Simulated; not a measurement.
# LuTlAu4: a trial structure relaxed, part 2 of 3

The task: take a trial cell of LuTlAu4 to zero force and stress.

DFT PBE, scalar-relativistic, plane waves, PAW. Earlier steps stand in the parts before.

### 3 A loose first relaxation

input.yaml

```yaml
crystal:
  lattice:
    - [0.0, 4.1214667, 4.1214667]
    - [4.1214667, 0.0, 4.1214667]
    - [4.1214667, 4.1214667, 0.0]
  atoms:
    - { symbol: Lu, position: [0.75, 0.75, 0.75] }
    - { symbol: Tl, position: [0.0, 0.0, 0.0] }
    - { symbol: Au, position: [0.34749383, 0.34749383, 0.34749383] }
    - { symbol: Au, position: [0.34749383, 0.34749383, 0.95751852] }
    - { symbol: Au, position: [0.34749383, 0.95751852, 0.34749383] }
    - { symbol: Au, position: [0.95751852, 0.34749383, 0.34749383] }
basis:
  ecutwfc: 420
kpoints:
  mp_grid: { grid: [4, 4, 4] }
hamiltonian:
  xc: pbe
scf:
  occupations: { method: gaussian, width: 0.1 }
  lower_state_search: "off"
output:
  forces: true
  stress: true
  eigenvalues: true
relax:
  adjacent_minimum: "off"
  f_tol: 0.04
  max_steps: 70
  cell: { stress_tol: 0.4 }
```

Launch:

```
$ dft run input.yaml --threads 1 --pin off --max-ram 2560MiB --backend cpu --events-out ev --progress --plain --runs-dir out
```

What it wrote:

```text
Warning: RAYON_NUM_THREADS=1 ignored (pool sized by the plan → 1); use --threads N
Engine: dft, aarch64-unknown-linux-gnu
Pseudopotentials: kind: paw
Pseudopotential: Lu, paw, valence charge 25, recommended cutoff 420 eV (normal), Lu.paw
Pseudopotential: Tl, paw, valence charge 13, recommended cutoff 420 eV (normal), Tl.paw
Pseudopotential: Au, paw, valence charge 19, recommended cutoff 420 eV (normal), Au.paw
Functional definition: PBE
  parameter kappa = 0.804
  parameter beta = 0.06672455060314922
  exchange = pbe_x(kappa = kappa, mu = beta*pi^2/3)
  correlation = pbe_c(beta = beta)
Crystal: 6 atoms, lattice volume = 140.018 Å³
Basis set: ecut = 420 eV, 2733 PW (Γ), exchange–correlation on 80×80×80 points (8 copies of the dense FFT grid, shifted against one another)
Bands: 69, of which v1, the nominal top of the filled ones, is band 57 counted from 1 (56 counted from 0)
Symmetry: 24 space group operations
Space group: F-43m (ITA 216), of the structure as read, at distance tolerance 5.2e-5 Å
k-points: 8 of 64 (time reversal used)
Non-local potential: Lu, projectors of the file, l = 0: 3, l = 1: 2, l = 2: 2, l = 3: 3
Non-local potential: Tl, projectors of the file, l = 0: 2, l = 1: 2, l = 2: 2, l = 3: 1
Non-local potential: Au, projectors of the file, l = 0: 3, l = 1: 2, l = 2: 2, l = 3: 1
PAW form: soft (Blöchl's): semilocal exchange-correlation on the pseudo side does not see the compensation charge
PAW one-centre angular grid: Lu, 590 points (default); XC on 64 Gauss nodes
PAW one-centre angular grid: Tl, 590 points (default); XC on 64 Gauss nodes
PAW one-centre angular grid: Au, 590 points (default); XC on 64 Gauss nodes
Initial density: superposition of atomic densities (neutral atoms: chi_scale 0, normalization atom), corrected by the library's trained network
Initial wavefunctions: pseudopotential atomic-orbital guess
Functional: x = pbe(κ = 0.804, μ = 0.2195149727645171), c = pbe(β = 0.06672455060314922)
SCF iter   1: F=—  HF=-78765.877946 eV  |F-HF|=—  |Δ(HF+E_count)|=         —  Δρ=5.64e-3  dr2=2.88e-2  ethr=1.77e-3  ⟨swp⟩=6.2  Hψ=2303  notcnv=0  defer=1
preconditioner: auto → Resta (q_TF=auto, 2.636 Å⁻¹)  ε∞=9.4  [insulator: Δε(μ)=0.371 eV  Ē_g=9.305 eV  σ=0.100 eV  W_gap=0.70  n_scr=50 (ndim 8)  ℏωp=27.0 eV  f_vac=0.000  D(μ)=1.11/eV (n_scr^D=0)  ε∞_Penn≈9.4]
SCF iter   2: F=—  HF=-78765.868029 eV  |F-HF|=—  |Δ(HF+E_count)|=   9.92e-3  Δρ=3.04e-3  dr2=7.81e-3  ethr=2.53e-5  ⟨swp⟩=2.1  Hψ=1091  notcnv=0  defer=2
SCF iter   3: F=—  HF=-78765.867936 eV  |F-HF|=—  |Δ(HF+E_count)|=   9.33e-5  Δρ=7.22e-4  dr2=1.00e-3  ethr=6.85e-6  ⟨swp⟩=2.8  Hψ=987  notcnv=0  defer=2
SCF iter   4: F=—  HF=-78765.867972 eV  |F-HF|=—  |Δ(HF+E_count)|=   3.63e-5  Δρ=5.34e-4  dr2=3.76e-4  ethr=8.78e-7  ⟨swp⟩=3.0  Hψ=1102  notcnv=0  defer=2
SCF iter   5: F=—  HF=-78765.867707 eV  |F-HF|=—  |Δ(HF+E_count)|=   2.66e-4  Δρ=2.23e-4  dr2=1.00e-4  ethr=3.30e-7  ⟨swp⟩=3.0  Hψ=895  notcnv=0  defer=2
SCF iter   6: F=—  HF=-78765.867734 eV  |F-HF|=—  |Δ(HF+E_count)|=   2.78e-5  Δρ=6.93e-5  dr2=9.58e-6  ethr=8.78e-8  ⟨swp⟩=2.0  Hψ=847  notcnv=0  defer=2
SCF iter   7: F=—  HF=-78765.867713 eV  |F-HF|=—  |Δ(HF+E_count)|=   2.15e-5  Δρ=1.36e-5  dr2=3.63e-7  ethr=8.41e-9  ⟨swp⟩=2.0  Hψ=952  notcnv=0  defer=2
SCF iter   8: F=-78765.867713 eV  HF=-78765.867713 eV  |F-HF|=2.76e-8  |Δ(HF+E_count)|=  3.20e-10  Δρ=3.62e-6  dr2=2.27e-8  ethr=8.77e-11  ⟨swp⟩=12.2  Hψ=3711  notcnv=0
SCF 1 converged in 8 iterations: F = -78765.867713 eV  dr2 = 2.27e-8
relax step   1: F+E_penalty+E_count = -78765.86771279 eV  Δ(F+E_penalty+E_count) = +0.000e0 eV  max|allowed force component| = 1.121e1 eV/Å  Δτ_max = 0.0000 Å  P = +32.634 GPa  Ω = 140.018 Å³  (8 SCF iters, dr2 threshold 1.00e-7 eV, accepted)
Crystal: 6 atoms, lattice volume = 142.640 Å³
Basis set: ecut = 420 eV, 2741 PW (Γ), exchange–correlation on 80×80×80 points (8 copies of the dense FFT grid, shifted against one another)
Initial density: handed on by an earlier stage of this run
Initial wavefunctions: those handed on with the density
iter 1 solved again at ethr=1.57e-3 eV; its pass at ethr=3.10e-3 eV (dr2=1.79e0 eV) is discarded
SCF iter   1: F=—  HF=-78774.427708 eV  |F-HF|=—  |Δ(HF+E_count)|=         —  Δρ=2.39e-2  dr2=1.79e0  ethr=1.57e-3  ⟨swp⟩=1.6  Hψ=2839  notcnv=0
preconditioner: auto → Resta (q_TF=auto, 2.628 Å⁻¹)  ε∞=10.0  [insulator: Δε(μ)=0.330 eV  Ē_g=8.938 eV  σ=0.100 eV  W_gap=0.69  n_scr=58 (ndim 8)  ℏωp=26.7 eV  f_vac=0.000  D(μ)=1.09/eV (n_scr^D=0)  ε∞_Penn≈10.0]
SCF iter   2: F=—  HF=-78774.059142 eV  |F-HF|=—  |Δ(HF+E_count)|=   3.69e-1  Δρ=1.16e-2  dr2=3.75e-1  ethr=1.57e-3  ⟨swp⟩=3.1  Hψ=1090  notcnv=0
SCF iter   3: F=—  HF=-78773.965055 eV  |F-HF|=—  |Δ(HF+E_count)|=   9.41e-2  Δρ=1.79e-3  dr2=3.95e-3  ethr=3.29e-4  ⟨swp⟩=2.8  Hψ=1114  notcnv=0  defer=43
SCF iter   4: F=—  HF=-78773.964181 eV  |F-HF|=—  |Δ(HF+E_count)|=   8.73e-4  Δρ=9.48e-4  dr2=1.18e-3  ethr=3.47e-6  ⟨swp⟩=3.0  Hψ=1181  notcnv=0  defer=43
SCF iter   5: F=—  HF=-78773.962471 eV  |F-HF|=—  |Δ(HF+E_count)|=   1.71e-3  Δρ=4.16e-4  dr2=2.50e-4  ethr=1.04e-6  ⟨swp⟩=3.0  Hψ=1150  notcnv=0  defer=43
SCF iter   6: F=—  HF=-78773.962402 eV  |F-HF|=—  |Δ(HF+E_count)|=   6.95e-5  Δρ=1.77e-4  dr2=3.93e-5  ethr=2.19e-7  ⟨swp⟩=2.1  Hψ=925  notcnv=0  defer=43
SCF iter   7: F=—  HF=-78773.962404 eV  |F-HF|=—  |Δ(HF+E_count)|=   2.57e-6  Δρ=2.90e-5  dr2=2.33e-6  ethr=3.45e-8  ⟨swp⟩=2.0  Hψ=962  notcnv=0  defer=43
SCF iter   8: F=-78773.962404 eV  HF=-78773.962404 eV  |F-HF|=7.84e-8  |Δ(HF+E_count)|=   6.69e-7  Δρ=7.07e-6  dr2=1.29e-7  ethr=5.26e-10  ⟨swp⟩=13.1  Hψ=3770  notcnv=0
SCF 2 converged in 8 iterations: F = -78773.962404 eV  dr2 = 1.29e-7
relax step   2: F+E_penalty+E_count = -78773.96240363 eV  Δ(F+E_penalty+E_count) = -8.095e0 eV  max|allowed force component| = 2.383e0 eV/Å  Δτ_max = 0.1949 Å  P = -1.484 GPa  Ω = 142.640 Å³  energy of the carried Pulay correction = -9.987e-4 eV  (8 SCF iters, dr2 threshold 6.00e-7 eV, accepted)
Crystal: 6 atoms, lattice volume = 123.068 Å³
Basis set: ecut = 420 eV, 2421 PW (Γ), exchange–correlation on 80×80×80 points (8 copies of the dense FFT grid, shifted against one another)
iter 1 solved again at ethr=2.38e-3 eV; its pass at ethr=3.10e-3 eV (dr2=2.71e0 eV) is discarded
SCF iter   1: F=—  HF=-78776.168694 eV  |F-HF|=—  |Δ(HF+E_count)|=         —  Δρ=2.96e-2  dr2=2.73e0  ethr=2.38e-3  ⟨swp⟩=1.1  Hψ=3016  notcnv=0
preconditioner: auto → Resta (q_TF=auto, 2.694 Å⁻¹)  ε∞=8.2  [insulator: Δε(μ)=0.184 eV  Ē_g=11.170 eV  σ=0.100 eV  W_gap=0.69  n_scr=50 (ndim 8)  ℏωp=29.9 eV  f_vac=0.000  D(μ)=1.86/eV (n_scr^D=14)  ε∞_Penn≈8.2]
SCF iter   2: F=—  HF=-78775.634854 eV  |F-HF|=—  |Δ(HF+E_count)|=   5.34e-1  Δρ=1.02e-2  dr2=2.54e-1  ethr=2.38e-3  ⟨swp⟩=4.0  Hψ=1291  notcnv=0
SCF iter   3: F=—  HF=-78775.569436 eV  |F-HF|=—  |Δ(HF+E_count)|=   6.54e-2  Δρ=6.30e-3  dr2=6.88e-2  ethr=2.23e-4  ⟨swp⟩=2.8  Hψ=1241  notcnv=0  defer=40
SCF iter   4: F=—  HF=-78775.531134 eV  |F-HF|=—  |Δ(HF+E_count)|=   3.83e-2  Δρ=3.17e-3  dr2=1.28e-2  ethr=6.03e-5  ⟨swp⟩=3.0  Hψ=1408  notcnv=0  defer=38
SCF iter   5: F=—  HF=-78775.529271 eV  |F-HF|=—  |Δ(HF+E_count)|=   1.86e-3  Δρ=6.11e-4  dr2=4.52e-4  ethr=1.12e-5  ⟨swp⟩=2.5  Hψ=1104  notcnv=0  defer=40
SCF iter   6: F=—  HF=-78775.529087 eV  |F-HF|=—  |Δ(HF+E_count)|=   1.83e-4  Δρ=3.30e-4  dr2=1.01e-4  ethr=3.97e-7  ⟨swp⟩=3.0  Hψ=997  notcnv=0  defer=40
SCF iter   7: F=—  HF=-78775.529043 eV  |F-HF|=—  |Δ(HF+E_count)|=   4.49e-5  Δρ=5.62e-5  dr2=5.17e-6  ethr=8.88e-8  ⟨swp⟩=2.2  Hψ=1000  notcnv=0  defer=40
SCF iter   8: F=—  HF=-78775.529044 eV  |F-HF|=—  |Δ(HF+E_count)|=   1.30e-6  Δρ=1.74e-5  dr2=7.88e-7  ethr=5.26e-10  ⟨swp⟩=13.6  Hψ=3917  notcnv=0
SCF iter   9: F=-78775.529044 eV  HF=-78775.529044 eV  |F-HF|=2.80e-8  |Δ(HF+E_count)|=   1.90e-7  Δρ=5.11e-6  dr2=3.93e-8  ethr=5.26e-10  ⟨swp⟩=7.4  Hψ=2436  notcnv=0
SCF 3 converged in 9 iterations: F = -78775.529044 eV  dr2 = 3.93e-8
relax step   3: F+E_penalty+E_count = -78775.52904364 eV  Δ(F+E_penalty+E_count) = -1.567e0 eV  max|allowed force component| = 1.401e0 eV/Å  Δτ_max = 0.1204 Å  P = +4.102 GPa  Ω = 123.068 Å³  energy of the carried Pulay correction = +6.940e-3 eV  (9 SCF iters, dr2 threshold 6.00e-7 eV, accepted)
[... 13 lines left out ...]
relax step   4: F+E_penalty+E_count = -78775.73725603 eV  Δ(F+E_penalty+E_count) = -2.082e-1 eV  max|allowed force component| = 2.853e-1 eV/Å  Δτ_max = 0.0643 Å  P = +7.277 GPa  Ω = 118.322 Å³  energy of the carried Pulay correction = +9.047e-3 eV  (8 SCF iters, dr2 threshold 6.00e-7 eV, accepted)
[... 13 lines left out ...]
relax step   5: F+E_penalty+E_count = -78775.90326487 eV  Δ(F+E_penalty+E_count) = -1.660e-1 eV  max|allowed force component| = 5.013e-2 eV/Å  Δτ_max = 0.0177 Å  P = +0.022 GPa  Ω = 125.727 Å³  energy of the carried Pulay correction = +5.793e-3 eV  (8 SCF iters, dr2 threshold 6.00e-7 eV, accepted)
[... 11 lines left out ...]
relax step   6: F+E_penalty+E_count = -78775.90380052 eV  Δ(F+E_penalty+E_count) = -5.357e-4 eV  max|allowed force component| = 1.479e-3 eV/Å  Δτ_max = 0.0032 Å  P = -0.002 GPa  Ω = 125.748 Å³  energy of the carried Pulay correction = +5.783e-3 eV  (7 SCF iters, dr2 threshold 1.57e-7 eV, accepted)
Initial wavefunctions: pseudopotential atomic-orbital guess (no wavefunctions were taken with the density)
iter 1 solved again at ethr=1.79e-8 eV; its pass at ethr=3.10e-3 eV (dr2=2.04e-5 eV) is discarded
SCF iter   1: F=—  HF=-78775.899372 eV  |F-HF|=—  |Δ(HF+E_count)|=         —  Δρ=2.38e-4  dr2=1.17e-5  ethr=1.79e-8  ⟨swp⟩=5.4  Hψ=4527  notcnv=0
preconditioner: auto → Kerker (q_TF=auto, 2.684 Å⁻¹)  [metal: Δε(μ)=0.075 eV  Ē_g=11.126 eV  σ=0.100 eV  W_gap=0.36  n_scr=50 (ndim 8)  ℏωp=29.6 eV  f_vac=0.000  D(μ)=1.10/eV (n_scr^D=0)]
SCF iter   2: F=—  HF=-78775.899381 eV  |F-HF|=—  |Δ(HF+E_count)|=   9.24e-6  Δρ=1.27e-4  dr2=3.67e-6  ethr=1.03e-8  ⟨swp⟩=2.9  Hψ=1211  notcnv=0
SCF iter   3: F=—  HF=-78775.899451 eV  |F-HF|=—  |Δ(HF+E_count)|=   6.95e-5  Δρ=5.84e-5  dr2=6.99e-7  ethr=3.22e-9  ⟨swp⟩=3.1  Hψ=999  notcnv=0
SCF iter   4: F=—  HF=-78775.899451 eV  |F-HF|=—  |Δ(HF+E_count)|=   4.11e-7  Δρ=1.07e-5  dr2=3.60e-8  ethr=6.13e-10  ⟨swp⟩=2.8  Hψ=1024  notcnv=0
SCF iter   5: F=—  HF=-78775.899451 eV  |F-HF|=—  |Δ(HF+E_count)|=   3.11e-8  Δρ=2.18e-6  dr2=2.92e-9  ethr=3.37e-12  ⟨swp⟩=7.5  Hψ=3711  notcnv=0
SCF iter   6: F=-78775.899451 eV  HF=-78775.899451 eV  |F-HF|=6.69e-10  |Δ(HF+E_count)|=   1.98e-9  Δρ=5.01e-7  dr2=5.39e-10  ethr=2.56e-12  ⟨swp⟩=5.0  Hψ=2255  notcnv=0
SCF 7 converged in 6 iterations: F = -78775.899451 eV  dr2 = 5.39e-10
relax step   7: F+E_penalty+E_count = -78775.89945137 eV  Δ(F+E_penalty+E_count) = +4.349e-3 eV  max|allowed force component| = 1.321e-3 eV/Å  Δτ_max = 0.0000 Å  P = -0.023 GPa  Ω = 125.748 Å³  stress off target by 2.32e-2 GPa  SCF on the basis re-selected at this cell (its energy is not comparable with the rows above)  (6 SCF iters)
basis re-selected at this cell: Δ(F+E_penalty+E_count) = +4.349e-3 eV, ΔP = -0.021 GPa vs the last step (what re-selecting the basis moved, of the pressure what is left beyond the Pulay correction that the steps carried, after the strain that the cell walked since its last selection, with what the two solves' SCF thresholds leave and, on support functions, any second-order correction that the steps lacked; it is no measure of the basis error at this ecutwfc). This SCF's stress stands 2.32e-2 GPa from its target on what of the cell is left free (relax.cell.stress_tol is 4.00e-1 GPa) and its largest allowed force component is 1.32e-3 eV/Å (relax.f_tol is 4.00e-2 eV/Å): within both
SCF converged after 6 iterations
Free energy (F): -78775.899451 eV
Harris-Foulkes:  -78775.899451 eV  (|F-HF|=6.69e-10)
Internal energy: -78775.893948 eV  (E = F + TS)
E sigma→0 (E₀):  -78775.896700 eV
Entropy (-TS):   -0.005503 eV (-0.917 meV/atom)
Fermi energy:    17.177627 eV
--- Per-component energies (eV) ---
  E_band       = -980.366479
  E_kinetic    = 3166.863910
  E_local      = -15528.672449  (includes V_loc(G=0)·N_el)
  E_nonlocal   = 1186.048907
  E_hartree    = 6530.419930
  E_xc         = -1360.292673
  E_vxc        = -1500.734015  (∫ρ·V_xc dr)
  E_paw        = -56364.369973  (= ΣΔE_a)
  E_vpaw       = -1364.718637  (= ΣTr[D̂ρ^β])
  E_aug_tail   = 0.005752  (compensation charges beyond the density's cutoff)
  E_ewald      = -16405.897351
  E_smearing   = -0.005503  (= −TS)
  E_closure    = 0.000000  (closes the sum)
  Σ components = -78775.899451   (vs F -78775.899451, Δ=0.00e0)
--- Forces (eV/Å), atoms counted from 1 ---
  atom   1  Lu    -0.00000000    -0.00000000     0.00000000
  atom   2  Tl    -0.00000000     0.00000000     0.00000000
  atom   3  Au    -0.00132060    -0.00132060    -0.00132060
  atom   4  Au     0.00132060     0.00132060    -0.00132060
  atom   5  Au     0.00132060    -0.00132060     0.00132060
  atom   6  Au    -0.00132060     0.00132060     0.00132060
  max |Σ_I F_I| component: 5.68e-17 eV/Å
--- Stress (GPa, compression-positive) ---
       -0.023224      -0.000000      -0.000000
       -0.000000      -0.023224      -0.000000
       -0.000000      -0.000000      -0.023224
  P = ⅓ Tr σ = -0.0232 GPa (-0.232 kbar)
--- Band table (eV; the first three rows and the last of 8) ---
  k-point 0: bands = ["-88.7110", "-88.6990", "-88.6990", "-88.6990", "-40.4850", "-40.3259", "-40.2059", "-40.2059", "-40.2059", "-40.1699", "-40.1699", "-40.0857", "-40.0857", "-40.0857", "-40.0626", "-40.0626", "-40.0626", "-11.1002", "-11.1002", "-11.1002", "5.5906", "5.5906", "5.5906", "5.6177", "5.6177", "7.4045", "9.4382", "10.5259", "10.5259", "10.5259", "10.8061", "10.8126", "10.8126", "10.8126", "10.8532", "10.8532", "10.8532", "11.3254", "11.3254", "11.4135", "11.4135", "11.4135", "13.5333", "13.5333", "13.5333", "13.6409", "13.6409", "13.6409", "13.6616", "13.6616", "14.6028", "15.2153", "15.2153", "15.2153", "15.9482", "15.9482", "15.9482", "17.1074", "17.3876", "17.3876", "19.4070", "19.4070", "19.4070", "21.3515", "21.7689", "21.7689", "21.7689", "22.5200", "22.5200"]
  k-point 1: bands = ["-88.7097", "-88.7003", "-88.6990", "-88.6990", "-40.4853", "-40.3046", "-40.1979", "-40.1973", "-40.1973", "-40.1629", "-40.1629", "-40.0983", "-40.0983", "-40.0923", "-40.0857", "-40.0658", "-40.0658", "-11.1012", "-11.1001", "-11.1001", "5.5820", "5.5903", "5.5903", "5.6145", "5.6145", "7.9340", "9.6404", "10.6188", "10.7038", "10.7038", "10.8032", "10.8065", "10.8065", "10.8114", "10.8515", "10.8980", "10.8980", "11.1760", "11.4668", "11.4668", "11.7230", "11.7230", "12.9603", "13.1393", "13.1393", "13.4656", "13.4656", "13.5147", "13.5586", "13.6394", "13.6394", "14.2379", "14.2379", "15.2151", "15.4089", "16.2990", "16.2990", "17.3547", "17.7776", "17.7776", "19.4145", "19.4145", "19.4277", "21.3822", "21.3822", "21.4936", "22.8349", "22.8349", "23.0664"]
  k-point 2: bands = ["-88.7080", "-88.7020", "-88.6990", "-88.6990", "-40.4856", "-40.2812", "-40.1906", "-40.1906", "-40.1636", "-40.1503", "-40.1349", "-40.1349", "-40.1316", "-40.1316", "-40.0857", "-40.0675", "-40.0675", "-11.1023", "-11.1001", "-11.1001", "5.5699", "5.5947", "5.5947", "5.6070", "5.6070", "8.9874", "9.3796", "10.7683", "10.7695", "10.7695", "10.8035", "10.8090", "10.8090", "10.8102", "10.9046", "11.0340", "11.0340", "11.1924", "11.9201", "11.9201", "12.1730", "12.3012", "12.4122", "12.4122", "12.4882", "12.4882", "12.7138", "12.7138", "13.4963", "13.5960", "13.5960", "13.7475", "13.7475", "15.0522", "15.2150", "16.5638", "16.5638", "17.1819", "18.1408", "18.1408", "18.7580", "18.7580", "20.6340", "21.8690", "21.8690", "22.2039", "23.0948", "23.3691", "23.3691"]
  k-point 7: bands = ["-88.7051", "-88.7049", "-88.6990", "-88.6990", "-40.4859", "-40.2306", "-40.2292", "-40.1710", "-40.1705", "-40.1417", "-40.1403", "-40.1372", "-40.1366", "-40.1021", "-40.1021", "-40.0846", "-40.0846", "-11.1015", "-11.1010", "-11.1006", "5.5830", "5.5842", "5.5858", "5.5991", "5.6079", "9.6109", "10.2600", "10.2861", "10.7864", "10.7949", "10.7962", "10.8036", "10.8070", "10.8122", "10.8134", "11.2646", "11.4171", "11.5947", "11.6880", "11.8331", "11.8861", "11.9099", "12.2032", "12.3570", "12.4369", "12.5293", "12.7146", "12.9257", "13.1489", "13.1853", "13.4519", "13.4620", "14.1095", "14.1391", "14.1563", "14.9304", "17.3249", "17.5339", "18.5259", "18.6188", "19.2482", "19.8950", "20.6245", "21.3300", "21.5800", "22.8793", "23.6695", "24.4620", "24.7805"]
--- Relaxed structure (6 steps of the walk, 6 accepted, 1 SCFs on fresh bases) ---
  F+E_penalty+E_count = -78775.89945137 eV   max|allowed force component| = 1.321e-3 eV/Å   (the final SCF, on the basis selected at the relaxed cell)
  cell:  # Å, volume = 125.7483 Å³
    - [2.9805398786313003e-33, 3.976405772642388, 3.976405772642388]
    - [3.976405772642388, -1.7055688341630823e-32, 3.976405772642388]
    - [3.976405772642388, 3.976405772642388, -1.3083687507149028e-32]
  atoms:
    - { symbol: Lu, position: [0.7500000000000001, 0.7500000000000001, 0.7500000000000001] }
    - { symbol: Tl, position: [-1.390847839994192e-17, -1.4267996764863698e-17, -1.4680127573432566e-17] }
    - { symbol: Au, position: [0.3750988132056035, 0.3750988132056035, 0.3750988132056035] }
    - { symbol: Au, position: [0.3750988132056035, 0.3750988132056035, 0.874703560383189] }
    - { symbol: Au, position: [0.3750988132056034, 0.874703560383189, 0.37509881320560357] }
    - { symbol: Au, position: [0.8747035603831892, 0.3750988132056035, 0.37509881320560345] }
```

It took 2 min on 1 thread of Arm Neoverse N1, shared host; peak memory 0.42 GiB.

Relaxation path:

```csv
step,energy from step 1 (eV/cell),largest force component (eV/Å),pressure (GPa),volume (Å³)
1,0.0000,11.2135,32.63,140.02
2,-8.0947,2.3835,-1.48,142.64
3,-9.6613,1.4012,4.10,123.07
4,-9.8695,0.2853,7.28,118.32
5,-10.0356,0.0501,0.02,125.73
6,-10.0361,0.0015,0.00,125.75
7,-10.0317,0.0013,-0.02,125.75
```

Step 1 is the start. Step 7 repeats the geometry before it on a plane-wave basis chosen anew for that cell, so its energy need not be comparable with the rows above.

Lengths and angles in the start's conventional setting:

|  | before | after | change |
| --- | --- | --- | --- |
| a (Å) | 8.243 | 7.953 | -3.5 % |
| b (Å) | 8.243 | 7.953 | -3.5 % |
| c (Å) | 8.243 | 7.953 | -3.5 % |
| volume (Å³/atom) | 23.34 | 20.96 | -10.2 % |
| shortest distance (Å) | 2.273 | 2.810 | +23.6 % |
| space group (0.01 Å) | F-43m | F-43m | same |

Forces and stress were held to the start's 24 operations: a distortion of lower symmetry was not tested.

(Continued in part 3 of 3.)
